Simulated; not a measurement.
# The pair Br···CH₄O, charge −1: a pair, distance and angle

How does the energy of the pair Br···CH₄O, charge −1 change over two coordinates at once? A grid of runs gives the map.

Program: an electronic-structure code. Level of theory: RHF/def2-SVPD. These are calculated values, not measurements.

## (1) The starting structure

7 atoms, charge -1, spin multiplicity 1.

Atoms are counted from 1 here; the program's logs count them from 0.

Bond lengths: C2–O3 1.408 Å, C2–H4 1.116 Å, C2–H5 1.112 Å, C2–H6 1.119 Å, O3–H7 1.004 Å. Angles: O3–C2–H4 110.3°, O3–C2–H5 111.1°, O3–C2–H6 111.9°, H4–C2–H5 108.4°, H4–C2–H6 107.3°, H5–C2–H6 107.7°, C2–O3–H7 106.7°.

Geometry (Å):

| atom | x (Å) | y (Å) | z (Å) |
| --- | --- | --- | --- |
| Br1 | -0.0782 | -0.0497 | -2.9089 |
| C2 | 0.1892 | 0.1403 | 0.7616 |
| O3 | -0.8368 | -0.6181 | 0.1651 |
| H4 | -0.2292 | 0.7964 | 1.5613 |
| H5 | 0.6998 | 0.7839 | 0.0118 |
| H6 | 0.9656 | -0.5103 | 1.2369 |
| H7 | -0.7104 | -0.5424 | -0.8278 |

This geometry comes from a loose relaxation at PBE in a small basis, which is not shown.

## (2) Relaxing the molecule

Contents of input.yaml:

```yaml
crystal:
  periodic: [false, false, false]
  atoms:
    - { symbol: Br, position_ang: [-0.078195, -0.049697, -2.908901] }
    - { symbol: C, position_ang: [0.189154, 0.140255, 0.761593] }
    - { symbol: O, position_ang: [-0.836761, -0.618118, 0.165121] }
    - { symbol: H, position_ang: [-0.229157, 0.796372, 1.561302] }
    - { symbol: H, position_ang: [0.699811, 0.783866, 0.011842] }
    - { symbol: H, position_ang: [0.96555, -0.510273, 1.236911] }
    - { symbol: H, position_ang: [-0.710402, -0.542405, -0.827769] }
total_charge: -1
basis:
  gaussian: { orbitals: def2-SVPD }
hamiltonian:
  xc: hf
output:
  forces: true
relax:
  f_tol: 0.003
  max_steps: 120
```

Started as:

```bash
dft run input.yaml --threads 1 --pin off --max-ram 2560MiB --backend cpu --events-out ev --progress --plain --runs-dir out
```

The program printed (excerpt; [...] marks lines left out):

```text
Warning: RAYON_NUM_THREADS=1 ignored (pool sized by the plan → 1); use --threads N
[...]
Functional definition: HF
[...]
1204 factors; integrals over basis functions are off by at most 5.3e-4 eV
[...]
mean field -73121.17667225 eV, -2687.1536793916 hartree, gradient 2.2e-5 eV, S^2 0.000000; 0 other end points of the search recorded, 0 dependent functions left out
[...]
reference -73121.17667225 eV, -2687.1536793916 hartree; 27, 27 occupied and 89, 89 virtual orbitals, 1204 factors
relax step   1: F+E_penalty+E_count = -73121.17667225 eV  Δ(F+E_penalty+E_count) = +0.000e0 eV  max|allowed force component| = 2.097e0 eV/Å  Δτ_max = 0.0000 Å  (33 SCF iters, accepted)
[...]
relax step   5: F+E_penalty+E_count = -73121.32241396 eV  Δ(F+E_penalty+E_count) = -1.125e-3 eV  max|allowed force component| = 5.560e-2 eV/Å  Δτ_max = 0.0228 Å  (33 SCF iters, accepted)
[...]
relax step   9: F+E_penalty+E_count = -73121.33039076 eV  Δ(F+E_penalty+E_count) = -7.451e-4 eV  max|allowed force component| = 2.715e-1 eV/Å  Δτ_max = 0.1032 Å  (31 SCF iters, accepted)
[...]
relax step  13: F+E_penalty+E_count = -73121.34434710 eV  Δ(F+E_penalty+E_count) = -7.092e-4 eV  max|allowed force component| = 6.148e-2 eV/Å  Δτ_max = 0.0137 Å  (33 SCF iters, accepted)
[...]
relax step  17: F+E_penalty+E_count = -73121.34476086 eV  Δ(F+E_penalty+E_count) = -4.520e-6 eV  max|allowed force component| = 6.409e-3 eV/Å  Δτ_max = 0.0010 Å  (21 SCF iters, accepted)
[...]
relax step  18: F+E_penalty+E_count = -73121.34476215 eV  Δ(F+E_penalty+E_count) = -1.296e-6 eV  max|allowed force component| = 1.789e-4 eV/Å  Δτ_max = 0.0007 Å  (20 SCF iters, accepted)
1204 factors; integrals over basis functions are off by at most 4.4e-4 eV
[...]
mean field -73121.34476215 eV, -2687.1598565814 hartree, gradient 2.4e-5 eV, S^2 0.000000; 1 other end points of the search recorded, 0 dependent functions left out
[...]
reference -73121.34476215 eV, -2687.1598565814 hartree; 27, 27 occupied and 89, 89 virtual orbitals, 1204 factors
Total energy: -73121.34476215 eV, -2687.1598565814 hartree
Atom 0 at     0.197710    -0.511324    -3.089363 Å, force    -0.000004    -0.000056    -0.000057 eV/Å
Atom 1 at     0.165592     0.205026     0.778535 Å, force    -0.000064    -0.000038     0.000051 eV/Å
Atom 2 at    -0.977636    -0.310203     0.187952 Å, force     0.000076     0.000015    -0.000179 eV/Å
Atom 3 at    -0.032595     0.336811     1.844643 Å, force     0.000011    -0.000036     0.000047 eV/Å
Atom 4 at     0.443798     1.175224     0.356642 Å, force     0.000010     0.000067     0.000025 eV/Å
Atom 5 at     1.022823    -0.465381     0.667107 Å, force     0.000023     0.000018    -0.000017 eV/Å
Atom 6 at    -0.819693    -0.430153    -0.745417 Å, force    -0.000053     0.000030     0.000130 eV/Å
Dipole moment:     0.160666     0.194372     0.731347 e Å
```

It took 39 s on 1 thread of Intel Xeon 6975P-C (Granite Rapids), shared host; peak memory 0.26 GiB.

Step by step: (the energy doesn't fall at every step)

| step | energy from step 1 (eV) | largest force component (eV/Å) |
| --- | --- | --- |
| 1 | 0.0000 | 2.0968 |
| 2 | -0.1171 | 0.9539 |
| 3 | -0.1407 | 0.3446 |
| 4 | -0.1446 | 0.0535 |
| 5 | -0.1457 | 0.0556 |
| 6 | -0.1416 | 0.2828 |
| 7 | -0.1489 | 0.0510 |
| 8 | -0.1530 | 0.1350 |
| 9 | -0.1537 | 0.2715 |
| 10 | -0.1634 | 0.1960 |
| 11 | -0.1665 | 0.0885 |
| 12 | -0.1670 | 0.1394 |
| 13 | -0.1677 | 0.0615 |
| 14 | -0.1679 | 0.0164 |
| 15 | -0.1680 | 0.0079 |
| 16 | -0.1681 | 0.0109 |
| 17 | -0.1681 | 0.0064 |
| 18 | -0.1681 | 0.0002 |

Bond lengths before and after, largest changes first:

| bond | before (Å) | after (Å) | change (Å) |
| --- | --- | --- | --- |
| O3–H7 | 1.004 | 0.954 | -0.050 |
| C2–H6 | 1.119 | 1.094 | -0.025 |
| C2–H4 | 1.116 | 1.092 | -0.023 |
| C2–O3 | 1.408 | 1.386 | -0.022 |
| C2–H5 | 1.112 | 1.094 | -0.018 |

## (3) The part CH4O alone

Contents of input.yaml:

```yaml
crystal:
  periodic: [false, false, false]
  atoms:
    - { symbol: C, position_ang: [0.165592, 0.205026, 0.778535] }
    - { symbol: O, position_ang: [-0.977636, -0.310203, 0.187952] }
    - { symbol: H, position_ang: [-0.032595, 0.336811, 1.844643] }
    - { symbol: H, position_ang: [0.443798, 1.175224, 0.356642] }
    - { symbol: H, position_ang: [1.022823, -0.465381, 0.667107] }
    - { symbol: H, position_ang: [-0.819693, -0.430153, -0.745417] }
basis:
  gaussian: { orbitals: def2-SVPD }
hamiltonian:
  xc: hf
output:
  forces: true
```

Started as:

```bash
dft run input.yaml --threads 1 --pin off --max-ram 2560MiB --backend cpu --events-out ev --progress --plain --runs-dir out
```

The program printed (excerpt; [...] marks lines left out):

```text
Warning: RAYON_NUM_THREADS=1 ignored (pool sized by the plan → 1); use --threads N
[...]
[... 1 set-up line as earlier in the session ...]
[...]
740 factors; integrals over basis functions are off by at most 1.0e-3 eV
[...]
mean field -3128.37246674 eV, -114.9655676658 hartree, gradient 8.7e-5 eV, S^2 0.000000; 0 other end points of the search recorded, 0 dependent functions left out
[...]
reference -3128.37246674 eV, -114.9655676658 hartree; 9, 9 occupied and 66, 66 virtual orbitals, 740 factors
Total energy: -3128.37246674 eV, -114.9655676658 hartree
Atom 0 at     0.165592     0.205026     0.778535 Å, force     0.384705     0.199312     0.338590 eV/Å
Atom 1 at    -0.977636    -0.310203     0.187952 Å, force    -0.039183    -0.193976    -0.957852 eV/Å
Atom 2 at    -0.032595     0.336811     1.844643 Å, force     0.023529    -0.023794    -0.169911 eV/Å
Atom 3 at     0.443798     1.175224     0.356642 Å, force    -0.052493     0.029045     0.044317 eV/Å
Atom 4 at     1.022823    -0.465381     0.667107 Å, force    -0.028994    -0.038281     0.056815 eV/Å
Atom 5 at    -0.819693    -0.430153    -0.745417 Å, force    -0.287563     0.027694     0.688041 eV/Å
Dipole moment:     0.309516     0.074158    -0.187163 e Å
```

Wall time 0.64 s (1 thread of Intel Xeon 6975P-C (Granite Rapids), shared host); peak memory 0.11 GiB.

## (4) Reference: Br− by itself

Contents of input.yaml:

```yaml
crystal:
  periodic: [false, false, false]
  atoms:
    - { symbol: Br, position_ang: [0.19771, -0.511324, -3.089363] }
total_charge: -1
basis:
  gaussian: { orbitals: def2-SVPD }
hamiltonian:
  xc: hf
```

Started as:

```bash
dft run input.yaml --threads 1 --pin off --max-ram 2560MiB --backend cpu --events-out ev --progress --plain --runs-dir out
```

The program printed:

```text
Warning: RAYON_NUM_THREADS=1 ignored (pool sized by the plan → 1); use --threads N
Engine: dft, x86_64-unknown-linux-gnu
[... 1 set-up line as earlier in the session ...]
  exchange = exact_x
  correlation = 0
276 factors; integrals over basis functions are off by at most 5.7e-5 eV
mean field evaluation 1: about -69992.2971 eV, gradient 1.3e1 eV
mean field evaluation 2: about -69992.3068 eV, gradient 1.3e1 eV
mean field evaluation 4: about -69992.5086 eV, gradient 2.7e-1 eV
mean field evaluation 8: about -69992.5098 eV, gradient 5.6e-4 eV
mean field -69992.50980079 eV, -2572.1772925519 hartree, gradient 9.8e-6 eV, S^2 0.000000; 0 other end points of the search recorded, 0 dependent functions left out
reference -69992.50980079 eV, -2572.1772925519 hartree; 18, 18 occupied and 23, 23 virtual orbitals, 276 factors
Total energy: -69992.50980079 eV, -2572.1772925519 hartree
```

Run time: 0.13 s. Hardware: 1 thread of Intel Xeon 6975P-C (Granite Rapids), shared host; peak memory 0.082 GiB.

## (5) Setting up the map

- distance H7···Br1: 13 values from 2.147 to 4.147 Å
- turn of Br1 about H7: 13 values from −60 to 60 °

Nothing else is relaxed (both partners rigid). Energies count from the ion and the molecule far apart, frozen as in the relaxed pair, each in its own basis (no counterpoise correction). Points are written as (first, second).

Below, 3 of the grid's runs; all are launched alike.

## (6) Grid point (2.577 Å, 0°)

Contents of input.yaml:

```yaml
crystal:
  periodic: [false, false, false]
  atoms:
    - { symbol: Br, position_ang: [0.205862, -0.511975, -3.108142] }
    - { symbol: C, position_ang: [0.165592, 0.205026, 0.778535] }
    - { symbol: O, position_ang: [-0.977636, -0.310203, 0.187952] }
    - { symbol: H, position_ang: [-0.032595, 0.336811, 1.844643] }
    - { symbol: H, position_ang: [0.443798, 1.175224, 0.356642] }
    - { symbol: H, position_ang: [1.022823, -0.465381, 0.667107] }
    - { symbol: H, position_ang: [-0.819693, -0.430153, -0.745417] }
total_charge: -1
basis:
  gaussian: { orbitals: def2-SVPD }
hamiltonian:
  xc: hf
output:
  forces: true
```

Started as:

```bash
dft run input.yaml --threads 1 --pin off --max-ram 2560MiB --backend cpu --events-out ev --progress --plain --runs-dir out
```

The program printed (excerpt; [...] marks lines left out):

```text
Warning: RAYON_NUM_THREADS=1 ignored (pool sized by the plan → 1); use --threads N
[...]
[... 1 set-up line as earlier in the session ...]
[...]
1133 factors; integrals over basis functions are off by at most 1.0e-3 eV
[...]
mean field -73121.34458136 eV, -2687.1598499375 hartree, gradient 8.4e-5 eV, S^2 0.000000; 0 other end points of the search recorded, 0 dependent functions left out
[...]
reference -73121.34458136 eV, -2687.1598499375 hartree; 27, 27 occupied and 89, 89 virtual orbitals, 1133 factors
Total energy: -73121.34458136 eV, -2687.1598499375 hartree
Atom 0 at     0.205862    -0.511975    -3.108142 Å, force    -0.005377     0.001108     0.016223 eV/Å
Atom 1 at     0.165592     0.205026     0.778535 Å, force     0.007513     0.003258     0.003315 eV/Å
Atom 2 at    -0.977636    -0.310203     0.187952 Å, force     0.002204    -0.003690    -0.023874 eV/Å
Atom 3 at    -0.032595     0.336811     1.844643 Å, force    -0.000463    -0.000524    -0.001629 eV/Å
Atom 4 at     0.443798     1.175224     0.356642 Å, force    -0.000724    -0.000418     0.000264 eV/Å
Atom 5 at     1.022823    -0.465381     0.667107 Å, force    -0.000877     0.000001     0.000136 eV/Å
Atom 6 at    -0.819693    -0.430153    -0.745417 Å, force    -0.002277     0.000266     0.005564 eV/Å
Dipole moment:     0.157951     0.195081     0.740216 e Å
```

Run time: 2.2 s. Hardware: 1 thread of Intel Xeon 6975P-C (Granite Rapids), shared host; peak memory 0.23 GiB.

Energy on the map's scale: −0.46 eV.

## (7) The run at (2.735 Å, 40°)

Changes to input.yaml since step 6:

```diff
@@ -3,3 +3,3 @@
   atoms:
-    - { symbol: Br, position_ang: [0.205862, -0.511975, -3.108142] }
+    - { symbol: Br, position_ang: [1.520103, 0.154676, -2.035206] }
     - { symbol: C, position_ang: [0.165592, 0.205026, 0.778535] }
```

Started as:

```bash
dft run input.yaml --threads 1 --pin off --max-ram 2560MiB --backend cpu --events-out ev --progress --plain --runs-dir out
```

The program printed (excerpt; [...] marks lines left out):

```text
Warning: RAYON_NUM_THREADS=1 ignored (pool sized by the plan → 1); use --threads N
[...]
[... 1 set-up line as earlier in the session ...]
[...]
1133 factors; integrals over basis functions are off by at most 1.0e-3 eV
[...]
mean field -73121.04132550 eV, -2687.1487054902 hartree, gradient 6.6e-5 eV, S^2 0.000000; 0 other end points of the search recorded, 0 dependent functions left out
[...]
reference -73121.04132550 eV, -2687.1487054902 hartree; 27, 27 occupied and 89, 89 virtual orbitals, 1133 factors
Total energy: -73121.04132550 eV, -2687.1487054902 hartree
Atom 0 at     1.520103     0.154676    -2.035206 Å, force     0.257016    -0.064471    -0.823995 eV/Å
Atom 1 at     0.165592     0.205026     0.778535 Å, force     0.377108     0.240360     0.563600 eV/Å
Atom 2 at    -0.977636    -0.310203     0.187952 Å, force    -0.468058    -0.247677    -0.436801 eV/Å
Atom 3 at    -0.032595     0.336811     1.844643 Å, force    -0.194955    -0.054641     0.077146 eV/Å
Atom 4 at     0.443798     1.175224     0.356642 Å, force    -0.031829    -0.230282     0.130093 eV/Å
Atom 5 at     1.022823    -0.465381     0.667107 Å, force    -0.179168     0.189015     0.049832 eV/Å
Atom 6 at    -0.819693    -0.430153    -0.745417 Å, force     0.239886     0.167696     0.440124 eV/Å
Dipole moment:    -0.165080     0.032994     0.485874 e Å
```

Wall time 2.5 s (1 thread of Intel Xeon 6975P-C (Granite Rapids), shared host); peak memory 0.23 GiB.

That is −0.16 eV from the zero.

## (8) The run at (2.147 Å, 40°)

Changes to input.yaml since step 7:

```diff
@@ -3,3 +3,3 @@
   atoms:
-    - { symbol: Br, position_ang: [1.520103, 0.154676, -2.035206] }
+    - { symbol: Br, position_ang: [1.017068, 0.028943, -1.757913] }
     - { symbol: C, position_ang: [0.165592, 0.205026, 0.778535] }
```

Started as:

```bash
dft run input.yaml --threads 1 --pin off --max-ram 2560MiB --backend cpu --events-out ev --progress --plain --runs-dir out
```

The program printed (excerpt; [...] marks lines left out):

```text
Warning: RAYON_NUM_THREADS=1 ignored (pool sized by the plan → 1); use --threads N
[...]
[... 1 set-up line as earlier in the session ...]
[...]
1133 factors; integrals over basis functions are off by at most 1.0e-3 eV
[...]
mean field -73120.17044448 eV, -2687.1167012029 hartree, gradient 6.1e-5 eV, S^2 0.000000; 0 other end points of the search recorded, 0 dependent functions left out
[...]
reference -73120.17044448 eV, -2687.1167012029 hartree; 27, 27 occupied and 89, 89 virtual orbitals, 1133 factors
Total energy: -73120.17044448 eV, -2687.1167012029 hartree
Atom 0 at     1.017068     0.028943    -1.757913 Å, force     1.501662    -0.110605    -3.403607 eV/Å
Atom 1 at     0.165592     0.205026     0.778535 Å, force    -0.041433     0.227112     1.276964 eV/Å
Atom 2 at    -0.977636    -0.310203     0.187952 Å, force    -0.965406    -0.223898     0.622803 eV/Å
Atom 3 at    -0.032595     0.336811     1.844643 Å, force    -0.300120    -0.067354     0.207927 eV/Å
Atom 4 at     0.443798     1.175224     0.356642 Å, force    -0.096488    -0.242558     0.436632 eV/Å
Atom 5 at     1.022823    -0.465381     0.667107 Å, force    -0.271721     0.257955     0.338852 eV/Å
Atom 6 at    -0.819693    -0.430153    -0.745417 Å, force     0.173506     0.159347     0.520428 eV/Å
Dipole moment:     0.005537     0.075009     0.388372 e Å
```

It took 2.2 s on 1 thread of Intel Xeon 6975P-C (Granite Rapids), shared host; peak memory 0.24 GiB.

Energy on the map's scale: 0.71 eV.

## (9) Energy over the grid

169 points were computed. Energies in eV, from the ion and the molecule far apart, frozen as in the relaxed pair, each in its own basis (no counterpoise correction):

```
turn of Br1 about H7 (°) ↓, distance H7···Br1 (Å) →  2.147  2.209  2.310  2.435  2.577  2.735  2.905  3.088  3.281  3.484  3.697  3.918  4.147
                                                 60   5.37   4.85   4.07   3.24   2.44   1.72   1.12   0.65   0.31   0.08  −0.07  −0.16  −0.20
                                                 50   2.11   1.82   1.42   1.01   0.65   0.35   0.13  −0.04  −0.14  −0.21  −0.24  −0.25  −0.25
                                                 40   0.71   0.55   0.33   0.12  −0.04  −0.16  −0.24  −0.28  −0.30  −0.30  −0.29  −0.28  −0.26
                                                 30   0.11   0.01  −0.12  −0.23  −0.31  −0.35  −0.37  −0.37  −0.36  −0.33  −0.31  −0.28  −0.26
                                                 20  −0.16  −0.23  −0.31  −0.38  −0.41  −0.42  −0.42  −0.40  −0.37  −0.34  −0.31  −0.28  −0.25
                                                 10  −0.29  −0.34  −0.40  −0.44  −0.45  −0.45  −0.43  −0.40  −0.37  −0.34  −0.30  −0.27  −0.25
                                                  0  −0.34  −0.38  −0.43  −0.46  −0.46  −0.45  −0.43  −0.40  −0.36  −0.33  −0.29  −0.26  −0.23
                                                −10  −0.35  −0.39  −0.43  −0.45  −0.45  −0.44  −0.41  −0.38  −0.35  −0.31  −0.28  −0.25  −0.22
                                                −20  −0.32  −0.36  −0.40  −0.43  −0.43  −0.42  −0.39  −0.36  −0.32  −0.29  −0.26  −0.23  −0.20
                                                −30  −0.28  −0.31  −0.36  −0.38  −0.39  −0.38  −0.36  −0.33  −0.30  −0.26  −0.23  −0.21  −0.18
                                                −40  −0.20  −0.24  −0.29  −0.32  −0.34  −0.33  −0.31  −0.29  −0.26  −0.23  −0.20  −0.18  −0.16
                                                −50  −0.09  −0.14  −0.20  −0.25  −0.27  −0.27  −0.26  −0.24  −0.21  −0.19  −0.17  −0.14  −0.13
                                                −60   0.06   0.00  −0.08  −0.14  −0.18  −0.19  −0.19  −0.18  −0.16  −0.14  −0.12  −0.10  −0.09
```

The largest force on an atom (eV/Å) at each point:

| turn of Br1 about H7 (°) ↓, distance H7···Br1 (Å) → | 2.147 | 2.209 | 2.310 | 2.435 | 2.577 | 2.735 | 2.905 | 3.088 | 3.281 | 3.484 | 3.697 | 3.918 | 4.147 |
| --- | --- | --- | --- | --- | --- | --- | --- | --- | --- | --- | --- | --- | --- |
| 60 | 15.5 | 14.2 | 12.3 | 10.1 | 8.0 | 6.0 | 4.3 | 2.9 | 1.9 | 1.2 | 1.3 | 1.2 | 1.2 |
| 50 | 7.4 | 6.6 | 5.5 | 4.3 | 3.2 | 2.3 | 1.6 | 1.0 | 1.0 | 1.0 | 1.1 | 1.1 | 1.1 |
| 40 | 3.7 | 3.2 | 2.5 | 1.9 | 1.3 | 0.9 | 0.7 | 0.8 | 0.9 | 0.9 | 0.9 | 0.9 | 1.0 |
| 30 | 2.1 | 1.7 | 1.3 | 0.9 | 0.5 | 0.5 | 0.6 | 0.7 | 0.7 | 0.8 | 0.8 | 0.8 | 0.9 |
| 20 | 1.3 | 1.1 | 0.7 | 0.4 | 0.3 | 0.4 | 0.5 | 0.5 | 0.6 | 0.7 | 0.7 | 0.8 | 0.8 |
| 10 | 1.0 | 0.7 | 0.5 | 0.2 | 0.2 | 0.3 | 0.4 | 0.5 | 0.5 | 0.6 | 0.6 | 0.7 | 0.7 |
| 0 | 0.8 | 0.6 | 0.4 | 0.2 | 0.0 | 0.2 | 0.3 | 0.4 | 0.5 | 0.6 | 0.6 | 0.6 | 0.7 |
| −10 | 0.8 | 0.7 | 0.4 | 0.2 | 0.2 | 0.2 | 0.3 | 0.4 | 0.5 | 0.5 | 0.6 | 0.6 | 0.7 |
| −20 | 0.9 | 0.7 | 0.5 | 0.4 | 0.3 | 0.3 | 0.3 | 0.4 | 0.5 | 0.5 | 0.6 | 0.6 | 0.6 |
| −30 | 1.0 | 0.9 | 0.7 | 0.5 | 0.4 | 0.4 | 0.4 | 0.4 | 0.5 | 0.5 | 0.6 | 0.6 | 0.6 |
| −40 | 1.2 | 1.0 | 0.8 | 0.6 | 0.6 | 0.6 | 0.5 | 0.5 | 0.5 | 0.6 | 0.6 | 0.6 | 0.6 |
| −50 | 1.3 | 1.2 | 1.0 | 0.8 | 0.7 | 0.7 | 0.7 | 0.6 | 0.6 | 0.6 | 0.6 | 0.6 | 0.7 |
| −60 | 1.6 | 1.4 | 1.1 | 0.9 | 0.8 | 0.8 | 0.8 | 0.7 | 0.7 | 0.7 | 0.7 | 0.7 | 0.7 |

## (10) What came out

```
                       quantity                                                                    value
                   lowest point                                                  (2.577 Å, 0°), −0.46 eV
         highest computed point                                 (2.147 Å, 60°), 5.84 eV above the lowest
largest force on an atom (eV/Å)  0.0 at (2.577 Å, 0°) to 15.5 at (2.147 Å, 60°); 0.0 at the lowest point
        time for the whole task                                          11 min on 1 thread, shared host
```

**Reading.** The lowest computed point is at (2.577 Å, 0°), −0.46 eV from the ion and the molecule far apart, frozen as in the relaxed pair, each in its own basis (no counterpoise correction). The grid is coarse, so the true minimum lies between grid points and may sit elsewhere than the lowest one. It is the only kind of minimum in the scanned range. The highest computed point, (2.147 Å, 60°), lies 5.84 eV above the lowest. Round the minimum the valley is somewhat tilted: raising distance H7···Br1 shifts the best value of turn of Br1 about H7 upwards (coupling k₁₂/√(k₁₁k₂₂) about −0.3). Without a counterpoise correction the wells come out somewhat too deep.
